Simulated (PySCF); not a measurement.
# One shape, several levels: C4H4Se (SMILES c1cc[se]c1)

Aim: a comparison of 5 runs (HF/STO-3G, HF/3-21G, HF/def2-SVP, B3LYP/6-31G*, BP86/aug-cc-pVDZ) of C4H4Se. The job is set up through a Python script.

The results are computed with PySCF 2.14.0.

## Step 1: Starting point

C4H4Se: 9 atoms, total charge 0, spin state singlet. SMILES: `c1cc[se]c1`. Geometry: relaxed at PBE0-D4/def2-TZVP.

Bond lengths: C1–C2 1.423 Å, C2–C3 1.357 Å, C3–Se4 1.851 Å, C1–C5 1.357 Å, Se4–C5 1.851 Å, C1–H6 1.083 Å, C2–H7 1.083 Å, C3–H8 1.079 Å, C5–H9 1.079 Å. Some angles: C1–C2–C3 114.8°, C2–C1–C5 114.8°, C2–C3–Se4 111.4°, C3–Se4–C5 87.5°, C1–C5–Se4 111.4°, C1–C2–H7 122.8°, C3–C2–H7 122.4°, C2–C1–H6 122.8°, C5–C1–H6 122.4°, C2–C3–H8 127.7°.

## Step 2: Energy and forces at HF/STO-3G (run 1)

Input file run.py:

```python
from pyscf import gto, scf

mol = gto.Mole()
mol.atom = '''
C      0.161870     0.966320     0.120230
C      0.964250    -0.189170    -0.094240
C      0.270910    -1.350970    -0.203380
Se    -1.550740    -1.070180    -0.035800
C     -1.173010     0.728430     0.182560
H      0.580520     1.959720     0.225910
H      2.044320    -0.148290    -0.165330
H      0.666130    -2.341940    -0.366510
H     -1.964260     1.446100     0.336540
'''
mol.spin = 0
mol.max_memory = 1860
mol.verbose = 4
mol.basis = 'sto-3g'
mol.build()

calc0 = scf.RHF(mol)
calc0.conv_tol = 1e-10
calc0.kernel()
if not calc0.converged:
    calc0 = calc0.newton().run(calc0.mo_coeff, calc0.mo_occ)

e_final = calc0.e_tot
print(f'total energy: {e_final:.8f} hartree')
grad = calc0.nuc_grad_method().kernel()
calc0.analyze()
```

Command:

```bash
OMP_NUM_THREADS=1 python run.py
```

What it wrote:

```text
PySCF version 2.14.0

[... 64 lines left out ...]
total energy: -2525.46201858 hartree
[... 17 lines left out ...]
DFT Exchange-Correlation Energy =     -108.740156062392998
[... 7 lines left out ...]
MO #6   energy= -11.0248950148464  occ= 2
[... 5 lines left out ...]
MO #12  energy= -6.10583502736068  occ= 2
[... 5 lines left out ...]
MO #18  energy= -1.71634204859796  occ= 2
[... 5 lines left out ...]
MO #24  energy= -0.63076646877034  occ= 2
[... 5 lines left out ...]
MO #30  energy= -0.265548157553189 occ= 2
[... 5 lines left out ...]
MO #36  energy= 0.608538121637836  occ= 0
[... 5 lines left out ...]
MO #42  energy= 1.09093298539366   occ= 0
[... 54 lines left out ...]
Dipole moment(X, Y, Z, Debye):  0.36693,  0.25323,  0.00846
```

It took 6.3 s on 1 thread of Intel Xeon at 2.50GHz (Skylake/Cascade Lake), shared host; peak memory 0.12 GiB.

## Step 3: Energy and forces at HF/3-21G (run 2)

Input file calc.py:

```python
import pyscf.grad
from pyscf import gto, scf

mol = gto.M(
    atom='''
C    0.161870   0.966320   0.120230
C    0.964250  -0.189170  -0.094240
C    0.270910  -1.350970  -0.203380
Se  -1.550740  -1.070180  -0.035800
C   -1.173010   0.728430   0.182560
H    0.580520   1.959720   0.225910
H    2.044320  -0.148290  -0.165330
H    0.666130  -2.341940  -0.366510
H   -1.964260   1.446100   0.336540
''',
    basis='3-21g',
    verbose=4,
    max_memory=1860,
)

myscf = scf.RHF(mol)
myscf.conv_tol = 1e-10
myscf.kernel()
if not myscf.converged:
    myscf = myscf.newton().run(myscf.mo_coeff, myscf.mo_occ)

etot = myscf.e_tot
print(f'total energy: {etot:.8f} hartree')
grad = myscf.Gradients().kernel()
myscf.analyze()
```

Command:

```bash
OMP_NUM_THREADS=1 python calc.py
```

What it wrote:

```text
PySCF version 2.14.0

[... 66 lines left out ...]
total energy: -2541.39984473 hartree
[... 22 lines left out ...]
MO #3   energy= -53.9070567541754  occ= 2
[... 8 lines left out ...]
MO #12  energy= -6.58956987463762  occ= 2
[... 8 lines left out ...]
MO #21  energy= -0.951946944148044 occ= 2
[... 8 lines left out ...]
MO #30  energy= -0.329708362403369 occ= 2
[... 8 lines left out ...]
MO #39  energy= 0.369501794082724  occ= 0
[... 8 lines left out ...]
MO #48  energy= 0.951867847443503  occ= 0
[... 8 lines left out ...]
MO #57  energy= 1.29905335881082   occ= 0
[... 8 lines left out ...]
MO #66  energy= 2.19064718723087   occ= 0
[... 78 lines left out ...]
Dipole moment(X, Y, Z, Debye):  0.39007,  0.26919,  0.00898
```

It took 6.9 s on 1 thread of Intel Xeon at 2.50GHz (Skylake/Cascade Lake), shared host; peak memory 0.14 GiB.

Runs 3 to 4 aren't shown in full; the table further down has their settings and results.

## Step 4: Energy and gradient at BP86/aug-cc-pVDZ (run 5)

Input file run.py:

```python
# c1cc[se]c1
from pyscf import gto, dft

system = gto.Mole()
system.atom = '''
C        0.161870       0.966320       0.120230
C        0.964250      -0.189170      -0.094240
C        0.270910      -1.350970      -0.203380
Se      -1.550740      -1.070180      -0.035800
C       -1.173010       0.728430       0.182560
H        0.580520       1.959720       0.225910
H        2.044320      -0.148290      -0.165330
H        0.666130      -2.341940      -0.366510
H       -1.964260       1.446100       0.336540
'''
system.basis = 'aug-cc-pvdz'
system.spin = 0
system.max_memory = 1860
system.charge = 0
system.verbose = 4
system.build()

ks = dft.RKS(system)
ks.xc = 'bp86'
ks.grids.level = 5
ks.conv_tol = 1e-10
ks.kernel()
if not ks.converged:
    ks = ks.newton().run(ks.mo_coeff, ks.mo_occ)

e_tot = ks.e_tot
print(f'total energy: {e_tot:.8f} hartree')
grad = ks.nuc_grad_method().kernel()
dip = ks.dip_moment()
pop, q = ks.mulliken_pop()
```

Command:

```bash
OMP_NUM_THREADS=1 python run.py
```

What it wrote:

```text
PySCF version 2.14.0

[... 82 lines left out ...]
converged SCF energy = -2556.62356382983
total energy: -2556.62356383 hartree
[... 12 lines left out ...]
Dipole moment(X, Y, Z, Debye):  0.27911,  0.19263,  0.00643
[... 174 lines left out ...]
charge of    8H =     -0.61942
```

It took 3.9 min on 1 thread of Intel Xeon at 2.50GHz (Skylake/Cascade Lake), shared host; peak memory 2.1 GiB.

## Step 5: Overview of the runs

```tsv
run	level	Cartesian functions	integration grid	energy (Eh)	dipole moment (D)	HOMO energy (eV)	LUMO energy (eV)	wall time
1	HF/STO-3G	no	–	-2525.462019	0.45	-7.22	6.80	6.3 s
2	HF/3-21G	no	–	-2541.399845	0.47	-8.91	3.45	6.9 s
3	HF/def2-SVP	no	–	-2553.199931	0.59	-8.98	3.11	31 s
4	B3LYP/6-31G* (Cartesian functions)	yes	5	-2556.099516	0.49	-6.33	-0.31	95 s
5	BP86/aug-cc-pVDZ	no	5	-2556.623564	0.34	-5.95	-1.54	3.9 min
```

## Step 6: What came out

| quantity | value |
| --- | --- |
| run 5: total energy | -2556.62356 Eh |
| run 5: dipole moment | 0.34 D |
| run 5: HOMO energy | -5.95 eV |
| run 5: LUMO energy | -1.54 eV |
| run 5: HOMO–LUMO gap | 4.41 eV |
| run 5: largest force on an atom | 1.102 eV/Å |

**Reading.** The dipole moment (its size) runs from 0.34 D (BP86/aug-cc-pVDZ) to 0.59 D (HF/def2-SVP). The two ends differ in method and basis. The HOMO–LUMO gap runs from 4.41 eV (BP86/aug-cc-pVDZ) to 14.02 eV (HF/STO-3G). Totals of different functionals can't be ranked against each other. In run 1 the basis is minimal, so the values are rough. All runs together took 6.2 min, the longest 3.9 min.
